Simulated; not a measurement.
**MoH3: a trial structure relaxed**

Aim: relax a trial structure of MoH3 and see where it ends.

Program: an electronic-structure code. Level of theory: DFT PBE, scalar-relativistic, plane waves, PAW. These are calculated values, not measurements.

1 further run of the same task is left out (it didn't finish).

## 1. The starting structure

The structure is cubic, space group Fm-3m (No. 225). The conventional cell has a = 6.037 Å, b = 6.037 Å, c = 6.037 Å, α = 90.00°, β = 90.00°, γ = 90.00°. Around H (site symmetry -43m) lie 4 H at 2.61 Å and 4 Mo at 2.61 Å. H (site symmetry m-3m) is surrounded by 8 H at 2.61 Å. Mo (site symmetry m-3m) is surrounded by 8 H at 2.61 Å.

Coordinates:

```
H Mo
1.0
     0.00000    3.01832    3.01832
     3.01832    0.00000    3.01832
     3.01832    3.01832    0.00000
H Mo
3 1
Cartesian
  1.5092 1.5092 1.5092
  4.5275 4.5275 4.5275
  3.0183 3.0183 3.0183
  0.0000 0.0000 0.0000
```

Recipe of the guess: species swapped into a database cell of Ba3Sr (Fm-3m, No. 225), with H on the Ba sites and Mo on the Sr sites. The dimensions are guesses.

## 2. Probe: one point on a coarse mesh

Input file input.yaml:

```yaml
crystal:
  lattice:
    - [0.0, 3.01831703, 3.01831703]
    - [3.01831703, 0.0, 3.01831703]
    - [3.01831703, 3.01831703, 0.0]
  atoms:
    - { symbol: H, position: [0.25, 0.25, 0.25] }
    - { symbol: H, position: [0.75, 0.75, 0.75] }
    - { symbol: H, position: [0.5, 0.5, 0.5] }
    - { symbol: Mo, position: [0.0, 0.0, 0.0] }
basis:
  ecutwfc: 420
kpoints:
  mp_grid: { grid: [6, 6, 6] }
hamiltonian:
  xc: pbe
scf:
  occupations: { method: gaussian, width: 0.1 }
  lower_state_search: "off"
output:
  forces: true
  stress: true
  eigenvalues: true
```

The run is started by

```console
> dft run input.yaml --threads 1 --pin off --max-ram 2048MiB --backend cpu --events-out ev --progress --plain --runs-dir out
```

Log, cut to the lines that bear on the results:

```text
[...]
SCF converged after 7 iterations
Free energy (F): -4995.926440 eV
[...]
E sigma→0 (E₀):  -4995.907883 eV
Entropy (-TS):   -0.037113 eV (-9.278 meV/atom)
Fermi energy:    4.252528 eV
[...]
--- Forces (eV/Å), atoms counted from 1 ---
  atom   1  H      0.00000000    -0.00000000     0.00000000
  atom   2  H     -0.00000000     0.00000000    -0.00000000
  atom   3  H      0.00000000    -0.00000000    -0.00000000
  atom   4  Mo    -0.00000000     0.00000000    -0.00000000
[...]
--- Stress (GPa, compression-positive) ---
      -28.344525      -0.000000       0.000000
        0.000000     -28.344525       0.000000
        0.000000      -0.000000     -28.344525
  P = ⅓ Tr σ = -28.3445 GPa (-283.445 kbar)
--- Band table (eV; the first three rows and the last of 16) ---
  k-point 0: bands = ["-57.2339", "-31.2409", "-31.2409", "-31.2409", "-2.3112", "3.6192", "3.6192", "3.6192", "3.9473", "4.1620", "4.1620", "5.3210", "12.8943"]
[...]
```

Wall time 0.87 s (1 thread of Arm Neoverse V2, shared host); peak memory 0.34 GiB.

The probe gives pressure -28.3 GPa, largest force 0.00 eV/Å, gap on this mesh none (metal). A cheap, loose relaxation comes first.

## 3. Rough relaxation on the coarse mesh

Edit input.yaml of step 2 so:

```diff
@@ -23 +23,6 @@
   eigenvalues: true
+relax:
+  adjacent_minimum: "off"
+  f_tol: 0.04
+  max_steps: 70
+  cell: { stress_tol: 0.4 }
```

The run is started by

```console
> dft run input.yaml --threads 1 --pin off --max-ram 2048MiB --backend cpu --events-out ev --progress --plain --runs-dir out
```

Log:

```text
Warning: RAYON_NUM_THREADS=1 ignored (pool sized by the plan → 1); use --threads N
Engine: dft, aarch64-unknown-linux-gnu
Pseudopotentials: kind: paw
Pseudopotential: H, paw, valence charge 1, recommended cutoff 420 eV (normal), H.paw
Pseudopotential: Mo, paw, valence charge 14, recommended cutoff 420 eV (normal), Mo.paw
Functional definition: PBE
  parameter kappa = 0.804
  parameter beta = 0.06672455060314922
  exchange = pbe_x(kappa = kappa, mu = beta*pi^2/3)
  correlation = pbe_c(beta = beta)
Crystal: 4 atoms, lattice volume = 54.995 Å³
Basis set: ecut = 420 eV, 1067 PW (Γ), exchange–correlation on 60×60×60 points (8 copies of the dense FFT grid, shifted against one another)
Bands: 13, of which v1, the nominal top of the filled ones, is band 9 counted from 1 (8 counted from 0)
Symmetry: 48 space group operations
Space group: Fm-3m (ITA 225), of the structure as read, at distance tolerance 3.8e-5 Å
k-points: 16 of 216
Non-local potential: H, projectors of the file, l = 0: 2, l = 1: 1
Non-local potential: Mo, projectors of the file, l = 0: 3, l = 1: 2, l = 2: 2, l = 3: 1
PAW form: soft (Blöchl's): semilocal exchange-correlation on the pseudo side does not see the compensation charge
PAW one-centre angular grid: H, 110 points (default); XC on 64 Gauss nodes
PAW one-centre angular grid: Mo, 590 points (default); XC on 64 Gauss nodes
Initial density: superposition of atomic densities (neutral atoms: chi_scale 0, normalization atom), corrected by the library's trained network
Initial wavefunctions: pseudopotential atomic-orbital guess
Functional: x = pbe(κ = 0.804, μ = 0.2195149727645171), c = pbe(β = 0.06672455060314922)
SCF iter   1: F=—  HF=-4995.949525 eV  |F-HF|=—  |Δ(HF+E_count)|=         —  Δρ=1.92e-2  dr2=2.11e-1  ethr=1.77e-3  ⟨swp⟩=4.3  Hψ=991  notcnv=0
preconditioner: auto → Kerker (q_TF=auto, 2.243 Å⁻¹)  [metal: Δε(μ)=0.046 eV  Ē_g=3.583 eV  σ=0.100 eV  W_gap=0.25  n_scr=14 (ndim 8)  ℏωp=15.0 eV  f_vac=0.000  D(μ)=7.25/eV (n_scr^D=112)]
SCF iter   2: F=—  HF=-4995.931339 eV  |F-HF|=—  |Δ(HF+E_count)|=   1.82e-2  Δρ=1.03e-2  dr2=5.86e-2  ethr=1.24e-3  ⟨swp⟩=1.0  Hψ=336  notcnv=0
SCF iter   3: F=—  HF=-4995.926445 eV  |F-HF|=—  |Δ(HF+E_count)|=   4.89e-3  Δρ=1.62e-3  dr2=2.19e-3  ethr=3.45e-4  ⟨swp⟩=1.0  Hψ=208  notcnv=0
SCF iter   4: F=—  HF=-4995.926444 eV  |F-HF|=—  |Δ(HF+E_count)|=   4.91e-7  Δρ=6.51e-4  dr2=3.10e-4  ethr=1.29e-5  ⟨swp⟩=1.2  Hψ=224  notcnv=0
SCF iter   5: F=—  HF=-4995.926436 eV  |F-HF|=—  |Δ(HF+E_count)|=   8.09e-6  Δρ=2.46e-4  dr2=2.68e-5  ethr=1.83e-6  ⟨swp⟩=1.0  Hψ=208  notcnv=0
SCF iter   6: F=—  HF=-4995.926439 eV  |F-HF|=—  |Δ(HF+E_count)|=   3.32e-6  Δρ=3.72e-5  dr2=3.30e-7  ethr=1.58e-7  ⟨swp⟩=1.0  Hψ=208  notcnv=0
SCF iter   7: F=-4995.926440 eV  HF=-4995.926440 eV  |F-HF|=3.41e-9  |Δ(HF+E_count)|=   1.64e-7  Δρ=4.89e-6  dr2=7.12e-9  ethr=5.88e-10  ⟨swp⟩=4.9  Hψ=877  notcnv=0
SCF 1 converged in 7 iterations: F = -4995.926440 eV  dr2 = 7.12e-9
relax step   1: F+E_penalty+E_count = -4995.92643956 eV  Δ(F+E_penalty+E_count) = +0.000e0 eV  max|allowed force component| = 5.195e-20 eV/Å  Δτ_max = 0.0000 Å  P = -28.345 GPa  Ω = 54.995 Å³  (7 SCF iters, dr2 threshold 1.00e-7 eV, accepted)
Crystal: 4 atoms, lattice volume = 47.338 Å³
Basis set: ecut = 420 eV, 941 PW (Γ), exchange–correlation on 60×60×60 points (8 copies of the dense FFT grid, shifted against one another)
Initial density: handed on by an earlier stage of this run
Initial wavefunctions: those handed on with the density
iter 1 solved again at ethr=1.45e-3 eV; its pass at ethr=3.10e-3 eV (dr2=2.46e-1 eV) is discarded
SCF iter   1: F=—  HF=-4997.421771 eV  |F-HF|=—  |Δ(HF+E_count)|=         —  Δρ=1.67e-2  dr2=2.49e-1  ethr=1.45e-3  ⟨swp⟩=1.0  Hψ=1314  notcnv=0
preconditioner: auto → Kerker (q_TF=auto, 2.300 Å⁻¹)  [metal: Δε(μ)=0.030 eV  Ē_g=4.323 eV  σ=0.100 eV  W_gap=0.17  n_scr=14 (ndim 8)  ℏωp=16.2 eV  f_vac=0.000  D(μ)=5.21/eV (n_scr^D=64)]
SCF iter   2: F=—  HF=-4997.389672 eV  |F-HF|=—  |Δ(HF+E_count)|=   3.21e-2  Δρ=7.16e-3  dr2=4.59e-2  ethr=1.45e-3  ⟨swp⟩=1.0  Hψ=208  notcnv=0
SCF iter   3: F=—  HF=-4997.383770 eV  |F-HF|=—  |Δ(HF+E_count)|=   5.90e-3  Δρ=1.72e-3  dr2=1.58e-3  ethr=2.70e-4  ⟨swp⟩=1.3  Hψ=226  notcnv=0
SCF iter   4: F=—  HF=-4997.383791 eV  |F-HF|=—  |Δ(HF+E_count)|=   2.16e-5  Δρ=7.22e-4  dr2=4.89e-4  ethr=9.30e-6  ⟨swp⟩=2.3  Hψ=328  notcnv=0
SCF iter   5: F=—  HF=-4997.383736 eV  |F-HF|=—  |Δ(HF+E_count)|=   5.50e-5  Δρ=1.88e-4  dr2=3.37e-5  ethr=2.88e-6  ⟨swp⟩=1.0  Hψ=216  notcnv=0
SCF iter   6: F=—  HF=-4997.383733 eV  |F-HF|=—  |Δ(HF+E_count)|=   3.21e-6  Δρ=2.92e-5  dr2=8.01e-7  ethr=1.98e-7  ⟨swp⟩=1.2  Hψ=213  notcnv=0
SCF iter   7: F=-4997.383733 eV  HF=-4997.383733 eV  |F-HF|=9.61e-9  |Δ(HF+E_count)|=   2.41e-8  Δρ=3.75e-6  dr2=1.26e-8  ethr=2.35e-9  ⟨swp⟩=4.7  Hψ=765  notcnv=0
SCF 2 converged in 7 iterations: F = -4997.383733 eV  dr2 = 1.26e-8
relax step   2: F+E_penalty+E_count = -4997.38373313 eV  Δ(F+E_penalty+E_count) = -1.457e0 eV  max|allowed force component| = 3.524e-19 eV/Å  Δτ_max = 0.0000 Å  P = -32.442 GPa  Ω = 47.338 Å³  energy of the carried Pulay correction = +4.671e-3 eV  (7 SCF iters, dr2 threshold 4.00e-7 eV, accepted)
Crystal: 4 atoms, lattice volume = 40.427 Å³
Basis set: ecut = 420 eV, 749 PW (Γ), exchange–correlation on 60×60×60 points (8 copies of the dense FFT grid, shifted against one another)
iter 1 solved again at ethr=1.26e-3 eV; its pass at ethr=3.10e-3 eV (dr2=2.13e-1 eV) is discarded
SCF iter   1: F=—  HF=-4998.899268 eV  |F-HF|=—  |Δ(HF+E_count)|=         —  Δρ=1.76e-2  dr2=2.15e-1  ethr=1.26e-3  ⟨swp⟩=1.0  Hψ=1345  notcnv=0
preconditioner: auto → Kerker (q_TF=auto, 2.362 Å⁻¹)  [metal: Δε(μ)=0.047 eV  Ē_g=5.124 eV  σ=0.100 eV  W_gap=0.26  n_scr=14 (ndim 8)  ℏωp=17.5 eV  f_vac=0.000  D(μ)=3.89/eV (n_scr^D=58)]
SCF iter   2: F=—  HF=-4998.861349 eV  |F-HF|=—  |Δ(HF+E_count)|=   3.79e-2  Δρ=5.40e-3  dr2=1.16e-2  ethr=1.26e-3  ⟨swp⟩=2.0  Hψ=299  notcnv=0
SCF iter   3: F=—  HF=-4998.860077 eV  |F-HF|=—  |Δ(HF+E_count)|=   1.27e-3  Δρ=2.46e-3  dr2=2.26e-3  ethr=6.83e-5  ⟨swp⟩=1.0  Hψ=328  notcnv=0
SCF iter   4: F=—  HF=-4998.859627 eV  |F-HF|=—  |Δ(HF+E_count)|=   4.50e-4  Δρ=3.16e-4  dr2=3.37e-5  ethr=1.33e-5  ⟨swp⟩=1.9  Hψ=235  notcnv=0
SCF iter   5: F=—  HF=-4998.859632 eV  |F-HF|=—  |Δ(HF+E_count)|=   5.23e-6  Δρ=5.23e-5  dr2=1.23e-6  ethr=1.98e-7  ⟨swp⟩=2.5  Hψ=332  notcnv=0
SCF iter   6: F=-4998.859632 eV  HF=-4998.859632 eV  |F-HF|=2.12e-9  |Δ(HF+E_count)|=   1.90e-8  Δρ=9.15e-6  dr2=2.77e-8  ethr=2.35e-9  ⟨swp⟩=5.0  Hψ=942  notcnv=0
SCF 3 converged in 6 iterations: F = -4998.859632 eV  dr2 = 2.77e-8
relax step   3: F+E_penalty+E_count = -4998.85963249 eV  Δ(F+E_penalty+E_count) = -1.476e0 eV  max|allowed force component| = 1.559e-19 eV/Å  Δτ_max = 0.0000 Å  P = -35.526 GPa  Ω = 40.427 Å³  energy of the carried Pulay correction = +9.534e-3 eV  (6 SCF iters, dr2 threshold 4.00e-7 eV, accepted)
[... 11 lines left out ...]
relax step   4: F+E_penalty+E_count = -5000.25671925 eV  Δ(F+E_penalty+E_count) = -1.397e0 eV  max|allowed force component| = 1.175e-19 eV/Å  Δτ_max = 0.0000 Å  P = -35.636 GPa  Ω = 34.223 Å³  energy of the carried Pulay correction = +1.454e-2 eV  (6 SCF iters, dr2 threshold 4.00e-7 eV, accepted)
[... 11 lines left out ...]
relax step   5: F+E_penalty+E_count = -5001.40470769 eV  Δ(F+E_penalty+E_count) = -1.148e0 eV  max|allowed force component| = 2.123e-19 eV/Å  Δτ_max = 0.0000 Å  P = -28.729 GPa  Ω = 28.689 Å³  energy of the carried Pulay correction = +1.962e-2 eV  (6 SCF iters, dr2 threshold 4.00e-7 eV, accepted)
[... 11 lines left out ...]
relax step   6: F+E_penalty+E_count = -5002.01556063 eV  Δ(F+E_penalty+E_count) = -6.109e-1 eV  max|allowed force component| = 5.692e-19 eV/Å  Δτ_max = 0.0000 Å  P = -5.570 GPa  Ω = 23.668 Å³  energy of the carried Pulay correction = +2.479e-2 eV  (6 SCF iters, dr2 threshold 4.00e-7 eV, accepted)
[... 11 lines left out ...]
relax step   7: F+E_penalty+E_count = -5002.02815118 eV  Δ(F+E_penalty+E_count) = -1.259e-2 eV  max|allowed force component| = 7.567e-19 eV/Å  Δτ_max = 0.0000 Å  P = +0.479 GPa  Ω = 22.948 Å³  energy of the carried Pulay correction = +2.558e-2 eV  (6 SCF iters, dr2 threshold 4.00e-7 eV, accepted)
[... 13 lines left out ...]
relax step   8: F+E_penalty+E_count = -5002.02817216 eV  Δ(F+E_penalty+E_count) = -2.098e-5 eV  max|allowed force component| = 7.183e-19 eV/Å  Δτ_max = 0.0000 Å  P = +0.004 GPa  Ω = 23.001 Å³  energy of the carried Pulay correction = +2.553e-2 eV  (6 SCF iters, dr2 threshold 4.00e-7 eV, accepted)
Basis set: ecut = 420 eV, 459 PW (Γ), exchange–correlation on 48×48×48 points (8 copies of the dense FFT grid, shifted against one another)
Initial wavefunctions: pseudopotential atomic-orbital guess (no wavefunctions were taken with the density)
iter 1 solved again at ethr=1.01e-7 eV; its pass at ethr=3.10e-3 eV (dr2=1.72e-5 eV) is discarded
SCF iter   1: F=—  HF=-5002.019721 eV  |F-HF|=—  |Δ(HF+E_count)|=         —  Δρ=9.33e-4  dr2=2.12e-5  ethr=1.01e-7  ⟨swp⟩=3.0  Hψ=1597  notcnv=0
preconditioner: auto → none  [insulator: Δε(μ)=0.140 eV  Ē_g=8.981 eV  σ=0.100 eV  W_gap=0.56  n_scr=8 (ndim 8)  ℏωp=23.2 eV  f_vac=0.000  D(μ)=1.66/eV (n_scr^D=14)  ε∞_Penn≈7.7]
SCF iter   2: F=—  HF=-5002.019799 eV  |F-HF|=—  |Δ(HF+E_count)|=   7.74e-5  Δρ=4.69e-4  dr2=4.83e-6  ethr=1.01e-7  ⟨swp⟩=2.0  Hψ=253  notcnv=0
SCF iter   3: F=—  HF=-5002.019830 eV  |F-HF|=—  |Δ(HF+E_count)|=   3.10e-5  Δρ=2.49e-5  dr2=4.31e-8  ethr=2.84e-8  ⟨swp⟩=2.1  Hψ=274  notcnv=0
SCF iter   4: F=—  HF=-5002.019828 eV  |F-HF|=—  |Δ(HF+E_count)|=   2.03e-6  Δρ=5.10e-6  dr2=2.16e-9  ethr=2.53e-10  ⟨swp⟩=2.4  Hψ=320  notcnv=0
iter 5 did not close the SCF: its close was put off for the readings that it lacked (scf_convergence_deferred on its scf_iter line)
SCF iter   5: F=-5002.019828 eV  HF=-5002.019828 eV  |F-HF|=1.73e-11  |Δ(HF+E_count)|=   1.30e-9  Δρ=6.38e-7  dr2=5.33e-11  ethr=1.27e-11  ⟨swp⟩=1.9  Hψ=254  notcnv=0
SCF iter   6: F=-5002.019828 eV  HF=-5002.019828 eV  |F-HF|=0.00e0  |Δ(HF+E_count)|=  2.73e-12  Δρ=3.68e-8  dr2=1.39e-13  ethr=1.00e-12  ⟨swp⟩=2.0  Hψ=624  notcnv=0
SCF 9 converged in 6 iterations: F = -5002.019828 eV  dr2 = 1.39e-13
relax step   9: F+E_penalty+E_count = -5002.01982762 eV  Δ(F+E_penalty+E_count) = +8.345e-3 eV  max|allowed force component| = 6.776e-19 eV/Å  Δτ_max = 0.0000 Å  P = -0.106 GPa  Ω = 23.001 Å³  stress off target by 1.06e-1 GPa  SCF on the basis re-selected at this cell (its energy is not comparable with the rows above)  (6 SCF iters)
basis re-selected at this cell: Δ(F+E_penalty+E_count) = +8.345e-3 eV, ΔP = -0.109 GPa vs the last step (what re-selecting the basis moved, of the pressure what is left beyond the Pulay correction that the steps carried, after the strain that the cell walked since its last selection, with what the two solves' SCF thresholds leave and, on support functions, any second-order correction that the steps lacked; it is no measure of the basis error at this ecutwfc). The dense FFT grid was sized anew with the basis: this SCF ran on 24×24×24 points, the steps before it on 30×30×30, so part of this shift can come from that change (see relax.cell in the input reference). This SCF's stress stands 1.06e-1 GPa from its target on what of the cell is left free (relax.cell.stress_tol is 4.00e-1 GPa) and its largest allowed force component is 6.78e-19 eV/Å (relax.f_tol is 4.00e-2 eV/Å): within both
SCF converged after 6 iterations
Free energy (F): -5002.019828 eV
Harris-Foulkes:  -5002.019828 eV  (|F-HF|=0.00e0)
Internal energy: -5002.011540 eV  (E = F + TS)
E sigma→0 (E₀):  -5002.015684 eV
Entropy (-TS):   -0.008287 eV (-2.072 meV/atom)
Fermi energy:    16.571506 eV
--- Per-component energies (eV) ---
  E_band       = -100.516488
  E_kinetic    = 484.933301
  E_local      = -950.870502  (includes V_loc(G=0)·N_el)
  E_nonlocal   = 148.022243
  E_hartree    = 314.523881
  E_xc         = -211.545202
  E_vxc        = -265.554678  (∫ρ·V_xc dr)
  E_paw        = -3203.074043  (= ΣΔE_a)
  E_vpaw       = -146.091591  (= ΣTr[D̂ρ^β])
  E_aug_tail   = -0.003031  (compensation charges beyond the density's cutoff)
  E_ewald      = -1583.998187
  E_smearing   = -0.008287  (= −TS)
  E_closure    = 0.000000  (closes the sum)
  Σ components = -5002.019828   (vs F -5002.019828, Δ=0.00e0)
--- Forces (eV/Å), atoms counted from 1 ---
  atom   1  H      0.00000000     0.00000000     0.00000000
  atom   2  H     -0.00000000    -0.00000000    -0.00000000
  atom   3  H      0.00000000    -0.00000000    -0.00000000
  atom   4  Mo    -0.00000000     0.00000000    -0.00000000
  max |Σ_I F_I| component: 3.61e-20 eV/Å
--- Stress (GPa, compression-positive) ---
       -0.105571      -0.000000      -0.000000
       -0.000000      -0.105571      -0.000000
       -0.000000      -0.000000      -0.105571
  P = ⅓ Tr σ = -0.1056 GPa (-1.056 kbar)
--- Band table (eV; the first three rows and the last of 16) ---
  k-point 0: bands = ["-44.9244", "-18.8280", "-18.8280", "-18.8280", "3.5883", "14.1886", "14.1886", "14.1886", "15.2401", "16.4359", "16.4359", "19.4476", "28.0440"]
  k-point 1: bands = ["-44.9099", "-18.9597", "-18.8440", "-18.8440", "4.3128", "11.7202", "14.4569", "14.4569", "16.2260", "16.2260", "17.7199", "18.9686", "29.0360"]
  k-point 2: bands = ["-44.8806", "-19.2149", "-18.8758", "-18.8758", "6.0586", "9.7850", "14.3449", "14.3449", "16.3339", "16.8812", "16.8812", "21.7746", "26.6411"]
  k-point 15: bands = ["-44.8467", "-19.2365", "-19.0788", "-19.0041", "8.8124", "8.8460", "9.8341", "16.0242", "17.9876", "18.9907", "20.9033", "20.9752", "21.7603"]
--- Relaxed structure (8 steps of the walk, 8 accepted, 1 SCFs on fresh bases) ---
  F+E_penalty+E_count = -5002.01982762 eV   max|allowed force component| = 6.776e-19 eV/Å   (the final SCF, on the basis selected at the relaxed cell)
  cell:  # Å, volume = 23.0010 Å³
    - [-3.789683246752674e-34, 2.257209959916417, 2.257209959916417]
    - [2.257209959916417, -3.6941444265627168e-34, 2.257209959916417]
    - [2.257209959916417, 2.257209959916417, -2.6273012044617887e-33]
  atoms:
    - { symbol: H, position: [0.25, 0.25, 0.25] }
    - { symbol: H, position: [0.7499999999999999, 0.7499999999999999, 0.7499999999999999] }
    - { symbol: H, position: [0.5, 0.5, 0.5] }
    - { symbol: Mo, position: [1.6972086493712868e-34, -2.135408827568012e-34, -5.531060207319026e-35] }
```

It took 7.5 s on 1 thread of Arm Neoverse V2, shared host; peak memory 0.35 GiB.

Relaxation path:

```csv
step,energy from step 1 (eV/cell),largest force component (eV/Å),pressure (GPa),volume (Å³)
1,0.0000,0.0000,-28.34,55.00
2,-1.4573,0.0000,-32.44,47.34
3,-2.9332,0.0000,-35.53,40.43
4,-4.3303,0.0000,-35.64,34.22
5,-5.4783,0.0000,-28.73,28.69
6,-6.0891,0.0000,-5.57,23.67
7,-6.1017,0.0000,0.48,22.95
8,-6.1017,0.0000,0.00,23.00
9,-6.0934,0.0000,-0.11,23.00
```

Step 1 is the start. Step 9 repeats the geometry before it on a plane-wave basis chosen anew for that cell, so its energy need not be comparable with the rows above.

Lengths and angles in the start's conventional setting:

|  | before | after | change |
| --- | --- | --- | --- |
| a (Å) | 6.037 | 4.514 | -25.2 % |
| b (Å) | 6.037 | 4.514 | -25.2 % |
| c (Å) | 6.037 | 4.514 | -25.2 % |
| volume (Å³/atom) | 13.75 | 5.75 | -58.2 % |
| shortest distance (Å) | 2.614 | 1.955 | -25.2 % |
| space group (0.01 Å) | Fm-3m | Fm-3m | same |

Forces and stress were held to the start's 48 operations: a distortion of lower symmetry was not tested.

(Continued in part 2 of 2.)
